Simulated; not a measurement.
# TiAl2N4: one candidate structure, part 2 of 2

Where does TiAl2N4 go from the start given, K2NiF4 type (I4/mmm, No. 139)?

DFT PBE, scalar-relativistic, plane waves, PAW.

## 4. The relaxation

File input.yaml:

```yaml
crystal:
  lattice:
    - [-1.9376449504, 1.9376449504, 5.1155616226]
    - [1.9376449504, -1.9376449504, 5.1155616226]
    - [1.9376449504, 1.9376449504, -5.1155616226]
  atoms:
    - { symbol: Ti, position: [0.0, 0.0, 0.0] }
    - { symbol: Al, position: [0.3742400628, 0.3742400628, 0.0] }
    - { symbol: Al, position: [0.6257599372, 0.6257599372, 0.0] }
    - { symbol: "N", position: [0.5, 0.0, 0.5] }
    - { symbol: "N", position: [0.0, 0.5, 0.5] }
    - { symbol: "N", position: [0.1999294581, 0.1999294581, 0.0] }
    - { symbol: "N", position: [0.8000705419, 0.8000705419, 0.0] }
basis:
  ecutwfc: 420
kpoints:
  mp_grid: { grid: [14, 14, 14] }
hamiltonian:
  xc: pbe
scf:
  occupations: { method: gaussian, width: 0.1 }
output:
  forces: true
  stress: true
  eigenvalues: true
relax:
  adjacent_minimum: "off"
  f_tol: 0.01
  max_steps: 80
  cell: { stress_tol: 0.05 }
```

The run is started by

```sh
dft run input.yaml --threads 1 --pin off --max-ram 2560MiB --backend cpu --events-out ev --progress --plain --runs-dir out
```

Output:

```text
Warning: RAYON_NUM_THREADS=1 ignored (pool sized by the plan → 1); use --threads N
basis.fft_grid_basis auto: the FFT boxes are laid along the combinations [[1, 0, 1], [0, 1, 1], [0, 0, 1]] of the cell's own vectors, 3.875, 3.875 and 5.803 Å long. The dense box has 27×27×40 points. Along the cell's own vectors, as sized, it would have 40×40×40, 2.19 times as many. Of the 16 symmetry operations that the crystal satisfies within crystal.symmetry.tolerance (time reversal apart; of a slab, those that keep its plane) the dense box along the cell's own vectors carries 16, and the one as laid loses 12 of those. basis.fft_grid_basis: typed keeps the cell's own vectors: state it where this run's energies or levels are differenced outside the engine with another run's, or held beside a run that keeps those vectors.
Engine: dft, x86_64-unknown-linux-gnu
Pseudopotentials: kind: paw
Pseudopotential: Ti, paw, valence charge 12, recommended cutoff 420 eV (normal), Ti.paw
Pseudopotential: Al, paw, valence charge 3, recommended cutoff 420 eV (normal), Al.paw
Pseudopotential: N, paw, valence charge 5, recommended cutoff 420 eV (normal), N.paw
Functional definition: PBE
  parameter kappa = 0.804
  parameter beta = 0.06672455060314922
  exchange = pbe_x(kappa = kappa, mu = beta*pi^2/3)
  correlation = pbe_c(beta = beta)
Crystal: 7 atoms, lattice volume = 76.825 Å³
Basis set: ecut = 420 eV, 1517 PW (Γ), FFT grids on a1+a3, a2+a3, a3, exchange–correlation on 54×54×80 points (8 copies of the dense FFT grid, shifted against one another)
Bands: 26, of which v1, the nominal top of the filled ones, is band 19 counted from 1 (18 counted from 0)
Symmetry: 16 space group operations
Space group: I4/mmm (ITA 139), of the structure as read, at distance tolerance 4.3e-5 Å
k-points: 244 of 2744
Non-local potential: Ti, projectors of the file, l = 0: 3, l = 1: 2, l = 2: 3, l = 3: 1
Non-local potential: Al, projectors of the file, l = 0: 2, l = 1: 2, l = 2: 1
Non-local potential: N, projectors of the file, l = 0: 2, l = 1: 2, l = 2: 1
PAW form: soft (Blöchl's): semilocal exchange-correlation on the pseudo side does not see the compensation charge
PAW one-centre angular grid: Ti, 590 points (default); XC on 64 Gauss nodes
PAW one-centre angular grid: Al, 110 points (default); XC on 64 Gauss nodes
PAW one-centre angular grid: N, 110 points (default); XC on 64 Gauss nodes
Initial density: superposition of atomic densities (neutral atoms: chi_scale 0, normalization atom), corrected by the library's trained network
Initial wavefunctions: pseudopotential atomic-orbital guess
Functional: x = pbe(κ = 0.804, μ = 0.2195149727645171), c = pbe(β = 0.06672455060314922)
SCF iter   1: F=—  HF=-5110.663102 eV  |F-HF|=—  |Δ(HF+E_count)|=         —  Δρ=7.87e-3  dr2=6.39e-2  ethr=1.77e-3  ⟨swp⟩=5.2  Hψ=30059  notcnv=0  defer=26
preconditioner: auto → Kerker (q_TF=auto, 2.426 Å⁻¹)  [metal: Δε(μ)=0.009 eV  Ē_g=9.201 eV  σ=0.100 eV  W_gap=0.05  n_scr=14 (ndim 8)  ℏωp=23.2 eV  f_vac=0.000  D(μ)=2.89/eV (n_scr^D=32)]
SCF iter   2: F=—  HF=-5110.655081 eV  |F-HF|=—  |Δ(HF+E_count)|=   8.02e-3  Δρ=4.09e-3  dr2=2.15e-2  ethr=1.68e-4  ⟨swp⟩=1.0  Hψ=8296  notcnv=0  defer=27
SCF iter   3: F=—  HF=-5110.651210 eV  |F-HF|=—  |Δ(HF+E_count)|=   3.87e-3  Δρ=8.49e-4  dr2=1.84e-3  ethr=5.65e-5  ⟨swp⟩=2.4  Hψ=8784  notcnv=0  defer=27
SCF iter   4: F=—  HF=-5110.650717 eV  |F-HF|=—  |Δ(HF+E_count)|=   4.93e-4  Δρ=2.42e-4  dr2=1.04e-4  ethr=4.83e-6  ⟨swp⟩=2.4  Hψ=9119  notcnv=0  defer=27
SCF iter   5: F=—  HF=-5110.650705 eV  |F-HF|=—  |Δ(HF+E_count)|=   1.25e-5  Δρ=7.87e-5  dr2=6.77e-6  ethr=2.74e-7  ⟨swp⟩=2.4  Hψ=9008  notcnv=0  defer=27
SCF iter   6: F=—  HF=-5110.650659 eV  |F-HF|=—  |Δ(HF+E_count)|=   4.59e-5  Δρ=2.52e-5  dr2=7.91e-7  ethr=1.78e-8  ⟨swp⟩=2.2  Hψ=9568  notcnv=0  defer=29
SCF iter   7: F=-5110.650659 eV  HF=-5110.650659 eV  |F-HF|=1.06e-8  |Δ(HF+E_count)|=   6.67e-8  Δρ=7.23e-6  dr2=4.40e-8  ethr=2.63e-10  ⟨swp⟩=9.0  Hψ=29333  notcnv=0
SCF 1 converged in 7 iterations: F = -5110.650659 eV  dr2 = 4.40e-8
relax step   1: F+E_penalty+E_count = -5110.65065904 eV  Δ(F+E_penalty+E_count) = +0.000e0 eV  max|allowed force component| = 4.580e-2 eV/Å  Δτ_max = 0.0000 Å  P = -0.037 GPa  Ω = 76.825 Å³  (7 SCF iters, dr2 threshold 1.00e-7 eV, accepted)
Crystal: 7 atoms, lattice volume = 76.820 Å³
Initial density: handed on by an earlier stage of this run
Initial wavefunctions: those handed on with the density
iter 1 solved again at ethr=9.65e-8 eV; its pass at ethr=3.10e-3 eV (dr2=3.67e-5 eV) is discarded
SCF iter   1: F=—  HF=-5110.650809 eV  |F-HF|=—  |Δ(HF+E_count)|=         —  Δρ=2.27e-4  dr2=3.64e-5  ethr=9.65e-8  ⟨swp⟩=1.0  Hψ=28402  notcnv=0
preconditioner: auto → Kerker (q_TF=auto, 2.426 Å⁻¹)  [metal: Δε(μ)=0.002 eV  Ē_g=9.191 eV  σ=0.100 eV  W_gap=0.01  n_scr=14 (ndim 8)  ℏωp=23.2 eV  f_vac=0.000  D(μ)=2.97/eV (n_scr^D=32)]
SCF iter   2: F=—  HF=-5110.650751 eV  |F-HF|=—  |Δ(HF+E_count)|=   5.75e-5  Δρ=1.14e-4  dr2=9.72e-6  ethr=9.59e-8  ⟨swp⟩=1.0  Hψ=6351  notcnv=0
SCF iter   3: F=—  HF=-5110.650749 eV  |F-HF|=—  |Δ(HF+E_count)|=   2.08e-6  Δρ=1.68e-5  dr2=3.57e-7  ethr=2.56e-8  ⟨swp⟩=2.3  Hψ=8418  notcnv=0
iter 4 did not close the SCF: its close was put off for the readings that it lacked (scf_convergence_deferred on its scf_iter line)
SCF iter   4: F=-5110.650749 eV  HF=-5110.650749 eV  |F-HF|=4.40e-9  |Δ(HF+E_count)|=   9.10e-8  Δρ=3.75e-6  dr2=1.11e-8  ethr=9.39e-10  ⟨swp⟩=2.1  Hψ=8740  notcnv=0
iter 5 did not close the SCF: its close was put off for the readings that it lacked (scf_convergence_deferred on its scf_iter line)
SCF iter   5: F=-5110.650749 eV  HF=-5110.650749 eV  |F-HF|=3.92e-10  |Δ(HF+E_count)|=   1.75e-9  Δρ=9.25e-7  dr2=8.77e-10  ethr=2.93e-11  ⟨swp⟩=2.6  Hψ=11196  notcnv=0
SCF iter   6: F=-5110.650749 eV  HF=-5110.650749 eV  |F-HF|=1.82e-12  |Δ(HF+E_count)|=  1.31e-10  Δρ=1.88e-7  dr2=1.99e-11  ethr=2.31e-12  ⟨swp⟩=1.0  Hψ=16624  notcnv=0
SCF 2 converged in 6 iterations: F = -5110.650749 eV  dr2 = 1.99e-11
relax step   2: F+E_penalty+E_count = -5110.65074903 eV  Δ(F+E_penalty+E_count) = -8.999e-5 eV  max|allowed force component| = 2.359e-2 eV/Å  Δτ_max = 0.0012 Å  P = -0.032 GPa  Ω = 76.820 Å³  energy of the carried Pulay correction = +1.455e-5 eV  (6 SCF iters, dr2 threshold 1.31e-7 eV, accepted)
Crystal: 7 atoms, lattice volume = 76.802 Å³
iter 1 solved again at ethr=6.07e-8 eV; its pass at ethr=3.10e-3 eV (dr2=2.30e-5 eV) is discarded
SCF iter   1: F=—  HF=-5110.650887 eV  |F-HF|=—  |Δ(HF+E_count)|=         —  Δρ=1.77e-4  dr2=2.27e-5  ethr=6.07e-8  ⟨swp⟩=1.0  Hψ=28393  notcnv=0
preconditioner: auto → Kerker (q_TF=auto, 2.426 Å⁻¹)  [metal: Δε(μ)=0.002 eV  Ē_g=9.191 eV  σ=0.100 eV  W_gap=0.01  n_scr=14 (ndim 8)  ℏωp=23.2 eV  f_vac=0.000  D(μ)=2.96/eV (n_scr^D=32)]
SCF iter   2: F=—  HF=-5110.650828 eV  |F-HF|=—  |Δ(HF+E_count)|=   5.88e-5  Δρ=8.83e-5  dr2=5.85e-6  ethr=5.96e-8  ⟨swp⟩=1.0  Hψ=6361  notcnv=0
SCF iter   3: F=—  HF=-5110.650827 eV  |F-HF|=—  |Δ(HF+E_count)|=   1.29e-6  Δρ=1.32e-5  dr2=1.69e-7  ethr=1.54e-8  ⟨swp⟩=2.6  Hψ=9455  notcnv=0
iter 4 did not close the SCF: its close was put off for the readings that it lacked (scf_convergence_deferred on its scf_iter line)
SCF iter   4: F=-5110.650827 eV  HF=-5110.650827 eV  |F-HF|=1.40e-9  |Δ(HF+E_count)|=   3.70e-8  Δρ=2.75e-6  dr2=5.67e-9  ethr=4.44e-10  ⟨swp⟩=2.2  Hψ=9075  notcnv=0
iter 5 did not close the SCF: its close was put off for the readings that it lacked (scf_convergence_deferred on its scf_iter line)
SCF iter   5: F=-5110.650827 eV  HF=-5110.650827 eV  |F-HF|=2.81e-10  |Δ(HF+E_count)|=  3.39e-10  Δρ=7.52e-7  dr2=7.02e-10  ethr=1.49e-11  ⟨swp⟩=2.5  Hψ=11222  notcnv=0
SCF iter   6: F=-5110.650827 eV  HF=-5110.650827 eV  |F-HF|=3.09e-11  |Δ(HF+E_count)|=  8.82e-11  Δρ=1.94e-7  dr2=5.99e-11  ethr=1.85e-12  ⟨swp⟩=1.0  Hψ=17584  notcnv=0
SCF 3 converged in 6 iterations: F = -5110.650827 eV  dr2 = 5.99e-11
relax step   3: F+E_penalty+E_count = -5110.65082679 eV  Δ(F+E_penalty+E_count) = -7.775e-5 eV  max|allowed force component| = 8.908e-4 eV/Å  Δτ_max = 0.0010 Å  P = +0.011 GPa  Ω = 76.802 Å³  energy of the carried Pulay correction = +6.879e-5 eV  (6 SCF iters, dr2 threshold 3.48e-8 eV, accepted)
Initial wavefunctions: pseudopotential atomic-orbital guess (no wavefunctions were taken with the density)
iter 1 solved again at ethr=3.40e-8 eV; its pass at ethr=3.10e-3 eV (dr2=1.29e-5 eV) is discarded
SCF iter   1: F=—  HF=-5110.650801 eV  |F-HF|=—  |Δ(HF+E_count)|=         —  Δρ=6.51e-6  dr2=1.36e-8  ethr=3.40e-8  ⟨swp⟩=3.0  Hψ=45602  notcnv=0
SCF iter   2: F=—  HF=-5110.650747 eV  |F-HF|=—  |Δ(HF+E_count)|=   5.40e-5  Δρ=2.86e-6  dr2=2.43e-9  ethr=3.59e-11  ⟨swp⟩=3.0  Hψ=13740  notcnv=0
SCF iter   3: F=—  HF=-5110.650747 eV  |F-HF|=—  |Δ(HF+E_count)|=  6.30e-10  Δρ=1.98e-6  dr2=1.14e-9  ethr=6.39e-12  ⟨swp⟩=1.0  Hψ=6344  notcnv=0
iter 4 did not close the SCF: its close was put off for the readings that it lacked (scf_convergence_deferred on its scf_iter line)
SCF iter   4: F=-5110.650747 eV  HF=-5110.650747 eV  |F-HF|=1.36e-11  |Δ(HF+E_count)|=  6.89e-10  Δρ=2.52e-7  dr2=4.15e-11  ethr=3.00e-12  ⟨swp⟩=2.1  Hψ=8722  notcnv=0
iter 5 did not close the SCF: its close was put off for the readings that it lacked (scf_convergence_deferred on its scf_iter line)
SCF iter   5: F=-5110.650747 eV  HF=-5110.650747 eV  |F-HF|=5.46e-12  |Δ(HF+E_count)|=  5.46e-12  Δρ=1.04e-7  dr2=8.35e-12  ethr=1.00e-12  ⟨swp⟩=1.0  Hψ=6344  notcnv=0
iter 6 did not close the SCF: its close was put off for the readings that it lacked (scf_convergence_deferred on its scf_iter line)
SCF iter   6: F=-5110.650747 eV  HF=-5110.650747 eV  |F-HF|=2.73e-12  |Δ(HF+E_count)|=  3.64e-12  Δρ=4.87e-8  dr2=1.24e-12  ethr=1.00e-12  ⟨swp⟩=1.0  Hψ=6344  notcnv=0
iter 7 did not close the SCF: its close was put off for the readings that it lacked (scf_convergence_deferred on its scf_iter line)
SCF iter   7: F=-5110.650747 eV  HF=-5110.650747 eV  |F-HF|=0.00e0  |Δ(HF+E_count)|=    0.00e0  Δρ=2.47e-8  dr2=2.02e-13  ethr=1.00e-12  ⟨swp⟩=1.0  Hψ=6344  notcnv=0
SCF iter   8: F=-5110.650747 eV  HF=-5110.650747 eV  |F-HF|=1.82e-12  |Δ(HF+E_count)|=    0.00e0  Δρ=7.34e-9  dr2=1.89e-14  ethr=1.00e-12  ⟨swp⟩=1.6  Hψ=13964  notcnv=0
SCF 4 converged in 8 iterations: F = -5110.650747 eV  dr2 = 1.89e-14
relax step   4: F+E_penalty+E_count = -5110.65074720 eV  Δ(F+E_penalty+E_count) = +7.959e-5 eV  max|allowed force component| = 9.012e-4 eV/Å  Δτ_max = 0.0000 Å  P = +0.010 GPa  Ω = 76.802 Å³  stress off target by 2.02e-2 GPa  SCF on the basis re-selected at this cell (its energy is not comparable with the rows above)  (8 SCF iters)
basis re-selected at this cell: Δ(F+E_penalty+E_count) = +7.959e-5 eV, ΔP = -0.001 GPa vs the last step (what re-selecting the basis moved, of the pressure what is left beyond the Pulay correction that the steps carried, after the strain that the cell walked since its last selection, with what the two solves' SCF thresholds leave and, on support functions, any second-order correction that the steps lacked; it is no measure of the basis error at this ecutwfc). This SCF's stress stands 2.02e-2 GPa from its target on what of the cell is left free (relax.cell.stress_tol is 5.00e-2 GPa) and its largest allowed force component is 9.01e-4 eV/Å (relax.f_tol is 1.00e-2 eV/Å): within both
SCF converged after 8 iterations
Free energy (F): -5110.650747 eV
Harris-Foulkes:  -5110.650747 eV  (|F-HF|=1.82e-12)
Internal energy: -5110.635911 eV  (E = F + TS)
E sigma→0 (E₀):  -5110.643329 eV
Entropy (-TS):   -0.014836 eV (-2.119 meV/atom)
Fermi energy:    8.752747 eV
--- Per-component energies (eV) ---
  E_band       = -156.441994
  E_kinetic    = 837.911552
  E_local      = -2206.713867  (includes V_loc(G=0)·N_el)
  E_nonlocal   = 205.716390
  E_hartree    = 870.629246
  E_xc         = -417.228294
  E_vxc        = -485.430999  (∫ρ·V_xc dr)
  E_paw        = -2487.137425  (= ΣΔE_a)
  E_vpaw       = -249.184056  (= ΣTr[D̂ρ^β])
  E_aug_tail   = 0.000495  (compensation charges beyond the density's cutoff)
  E_ewald      = -1913.814008
  E_smearing   = -0.014836  (= −TS)
  E_closure    = -0.000000  (closes the sum)
  Σ components = -5110.650747   (vs F -5110.650747, Δ=0.00e0)
--- Forces (eV/Å), atoms counted from 1 ---
  atom   1  Ti    -0.00000000     0.00000000    -0.00000000
  atom   2  Al     0.00000000     0.00000000     0.00090123
  atom   3  Al     0.00000000    -0.00000000    -0.00090123
  atom   4  N      0.00000000     0.00000000     0.00000000
  atom   5  N      0.00000000     0.00000000     0.00000000
  atom   6  N      0.00000000    -0.00000000     0.00001343
  atom   7  N      0.00000000     0.00000000    -0.00001343
  max |Σ_I F_I| component: 1.39e-17 eV/Å
--- Stress (GPa, compression-positive) ---
        0.004823       0.000000      -0.000000
        0.000000       0.004823      -0.000000
        0.000000       0.000000       0.020218
  P = ⅓ Tr σ = 0.0100 GPa (0.100 kbar)
--- Band table (eV; the first three rows and the last of 244) ---
  k-point 0: bands = ["-47.7506", "-24.1596", "-24.1596", "-23.9913", "-7.0934", "-4.9363", "-4.6267", "-3.4091", "2.7165", "4.2985", "4.2985", "4.9560", "5.7472", "5.7472", "6.9981", "7.8095", "8.1277", "8.1277", "8.7192", "9.3880", "9.3880", "9.7006", "11.0215", "11.0215", "13.2339", "13.3084"]
  k-point 1: bands = ["-47.7505", "-24.1624", "-24.1622", "-23.9909", "-7.0121", "-4.8974", "-4.6259", "-3.4487", "2.7242", "3.9020", "4.3979", "5.0090", "5.4309", "5.9284", "7.2429", "7.6246", "7.7535", "7.9725", "8.8478", "9.3020", "9.3253", "10.1384", "11.0671", "11.1218", "13.5311", "13.5709"]
  k-point 2: bands = ["-47.7501", "-24.1698", "-24.1693", "-23.9898", "-6.7741", "-4.7873", "-4.6213", "-3.5580", "2.7819", "3.0930", "4.6594", "4.8555", "4.9966", "6.3975", "6.7904", "7.5792", "7.5876", "7.6204", "8.3370", "9.1797", "9.6594", "11.1256", "11.2307", "11.3924", "14.0596", "14.3929"]
  k-point 243: bands = ["-47.7506", "-24.1597", "-24.1597", "-23.9920", "-6.8033", "-5.2842", "-4.6316", "-3.6392", "4.0423", "4.0423", "4.1163", "4.5590", "6.4852", "6.7894", "6.7894", "7.1354", "7.7788", "7.7788", "8.4976", "8.4976", "9.1919", "9.7154", "11.3458", "11.3458", "13.1968", "13.4062"]
--- Relaxed structure (3 steps of the walk, 3 accepted, 1 SCFs on fresh bases) ---
  F+E_penalty+E_count = -5110.65074720 eV   max|allowed force component| = 9.012e-4 eV/Å   (the final SCF, on the basis selected at the relaxed cell)
  cell:  # Å, volume = 76.8017 Å³
    - [-1.9371677165793226, 1.9371677165793226, 5.1165386050205335]
    - [1.9371677165793226, -1.9371677165793226, 5.1165386050205335]
    - [1.9371677165793226, 1.9371677165793226, -5.1165386050205335]
  atoms:
    - { symbol: Ti, position: [4.541613494298944e-21, 4.54161349429897e-21, 2.972987403547603e-35] }
    - { symbol: Al, position: [0.3743087798689242, 0.3743087798689242, 2.2595823606867568e-35] }
    - { symbol: Al, position: [0.6256912201310756, 0.6256912201310756, 5.075409551987594e-35] }
    - { symbol: N, position: [0.5, 4.5416134942989434e-21, 0.5] }
    - { symbol: N, position: [4.541613494298941e-21, 0.5, 0.5] }
    - { symbol: N, position: [0.20014192452471855, 0.20014192452471855, -3.877404637330687e-35] }
    - { symbol: N, position: [0.7998580754752815, 0.7998580754752815, -6.570061688378578e-35] }
```

Run time: 2 min. Hardware: 1 thread of Intel Xeon Platinum 8488C (Sapphire Rapids), shared host; peak memory 0.69 GiB.

Step by step:

| step | energy from step 1 (eV/cell) | largest force component (eV/Å) | pressure (GPa) | volume (Å³) |
| --- | --- | --- | --- | --- |
| 1 | 0.0000 | 0.0458 | -0.04 | 76.82 |
| 2 | -0.0001 | 0.0236 | -0.03 | 76.82 |
| 3 | -0.0002 | 0.0009 | 0.01 | 76.80 |
| 4 | -0.0001 | 0.0009 | 0.01 | 76.80 |

Step 1 is the start. Step 4 repeats the geometry before it on a plane-wave basis chosen anew for that cell, so its energy need not be comparable with the rows above.

Lengths and angles in the start's conventional setting:

|  | before | after | change |
| --- | --- | --- | --- |
| a (Å) | 3.875 | 3.874 | 0.0 % |
| b (Å) | 3.875 | 3.874 | 0.0 % |
| c (Å) | 10.231 | 10.233 | 0.0 % |
| volume (Å³/atom) | 10.97 | 10.97 | 0.0 % |
| shortest distance (Å) | 1.783 | 1.782 | -0.1 % |
| space group (0.01 Å) | I4/mmm | I4/mmm | same |

The run keeps the 16 symmetry operations of the start, so it could not have lowered the symmetry.

## 5. Variant: mixing.algorithm broyden, mixing.beta 0.1, mixing.ndim 4

File input.yaml:

```yaml
crystal:
  lattice:
    - [-1.9371677166, 1.9371677166, 5.116538605]
    - [1.9371677166, -1.9371677166, 5.116538605]
    - [1.9371677166, 1.9371677166, -5.116538605]
  atoms:
    - { symbol: Ti, position: [0.0, 0.0, 0.0] }
    - { symbol: Al, position: [0.3743087799, 0.3743087799, 0.0] }
    - { symbol: Al, position: [0.6256912201, 0.6256912201, 0.0] }
    - { symbol: "N", position: [0.5, 0.0, 0.5] }
    - { symbol: "N", position: [0.0, 0.5, 0.5] }
    - { symbol: "N", position: [0.2001419245, 0.2001419245, 0.0] }
    - { symbol: "N", position: [0.7998580755, 0.7998580755, 0.0] }
basis:
  ecutwfc: 420
kpoints:
  mp_grid: { grid: [14, 14, 14] }
hamiltonian:
  xc: pbe
scf:
  occupations: { method: gaussian, width: 0.1 }
  mixing: { algorithm: broyden, beta: 0.1, ndim: 4 }
output:
  forces: true
  eigenvalues: true
  stress: true
```

The run is started by

```sh
dft run input.yaml --threads 1 --pin off --max-ram 2560MiB --backend cpu --events-out ev --progress --plain --runs-dir out
```

Output, cut to the lines that bear on the results:

```text
Warning: RAYON_NUM_THREADS=1 ignored (pool sized by the plan → 1); use --threads N
[...]
[... 5 set-up lines as earlier in the session ...]
[...]
Crystal: 7 atoms, lattice volume = 76.802 Å³
[...]
  atom   4  N      0.00000000     0.00000000    -0.00000000
  atom   5  N      0.00000000     0.00000000    -0.00000000
  atom   6  N     -0.00000000     0.00000000     0.00004259
  atom   7  N     -0.00000000     0.00000000    -0.00004259
[...]
--- Stress (GPa, compression-positive) ---
        0.005317       0.000000      -0.000000
        0.000000       0.005317       0.000000
        0.000000       0.000000       0.020346
  P = ⅓ Tr σ = 0.0103 GPa (0.103 kbar)
--- Band table (eV; the first three rows and the last of 244) ---
[... band rows left out ...]
[...]
```

Run time: 41 s. Hardware: 1 thread of Intel Xeon Platinum 8488C (Sapphire Rapids), shared host; peak memory 0.64 GiB.

```csv
run,ending,energy change,pressure (GPa),gap (eV),force (eV/Å),cycles,time
step 4,converged,0,0.0,0.00,0.00,-,2 min
variant,converged,0.0 meV/atom,0.0,0.00,0.00,18,41 s
```

Same state: the changed mixing leaves the energy within 0.5 meV/atom.

## 6. Results

What follows sums up all 2 parts. Changes of volume or cell count from the first structure of part 1.

Formation energies count from the elements, computed with the same settings in runs not shown here.

| quantity | value |
| --- | --- |
| cell (conventional) | a = 3.874 Å, b = 3.874 Å, c = 10.233 Å, α = 90.00°, β = 90.00°, γ = 90.00° |
| space group | I4/mmm (No. 139) |
| volume | 10.97 Å³/atom |
| gap on the mesh | none (metal) |
| formation energy from the elements | +0.012 eV/atom |

The space group stayed I4/mmm, and from the first guess the volume went from 9.91 to 10.97 Å³/atom. The formation energy of +0.01 eV/atom is positive, so the elements lie lower than this structure; another structure of the compound can lie lower.
